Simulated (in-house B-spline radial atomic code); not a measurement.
# Bk⁸⁺: ionisation energy by several methods

An exercise on one series of results from a longer session: the logs are not shown, and one member is left open.

Program: in-house B-spline radial atomic code version 1. Level of theory: scalar-relativistic (X2C), several functionals, spin-polarised; spherical all-electron atom at the radial basis limit. These are calculated values, not measurements, unless marked.

**The atom as given**

| Item | Value |
| --- | --- |
| element | berkelium (Z = 97) |
| charge | +8 |
| electrons | 89 |
| configuration | [Xe] 4f14 5d10 5f6 6s2 6p3 |
| nucleus | Fermi, rms radius 5.815 fm |

The outer shells:

[Xe] 4f14 5d10 5f6 6s2 6p3
```
[Xe] core
4f [↑↓][↑↓][↑↓][↑↓][↑↓][↑↓][↑↓]
5d [↑↓][↑↓][↑↓][↑↓][↑↓]
5f [↑ ][↑ ][↑ ][↑ ][↑ ][↑ ][  ]
6s [↑↓]
6p [↑ ][↑ ][↑ ]
```

Where spins are not typed, each open shell is filled with up spins first.

Set-up of the first run:

The run's settings:

```ini
Z = 97
electrons = 89.0
configuration = [Xe] 4f14 5d10 5f6 6s2 6p3
hamiltonian = x2c
method = tpss,tpss
spin_polarised = True
nucleus = fermi
rms_radius = 5.815319278795736
mass_number = 247
atomic_mass = 247.070305889
speed_of_light = 137.035999084
```

Steps of the session up to this table: TPSS, a meta-GGA; BLYP, a GGA; PBE, a GGA; PW91, a GGA; AM05, a GGA; PBEsol, a GGA.

One table of the session follows, with a row left open; its other results are not shown here.

| method | ΔSCF (eV) |
| --- | --- |
| BLYP | ? |
| PBE | 132.90 |
| PW91 | 133.00 |
| AM05 | 133.03 |
| PBEsol | 133.00 |
| TPSS | 132.96 |

Q: Estimate the row for BLYP from the others.

The run gave: ΔSCF (eV): 132.49. In the column «ΔSCF (eV)» it is the lowest.

To keep in mind: Meta-GGA runs start from a PBE run whose iterations are not counted.

Run times: 6 timed runs behind this needed 0.32 to 0.56 s of wall time each (median 0.33 s), on one thread (processor not recorded).
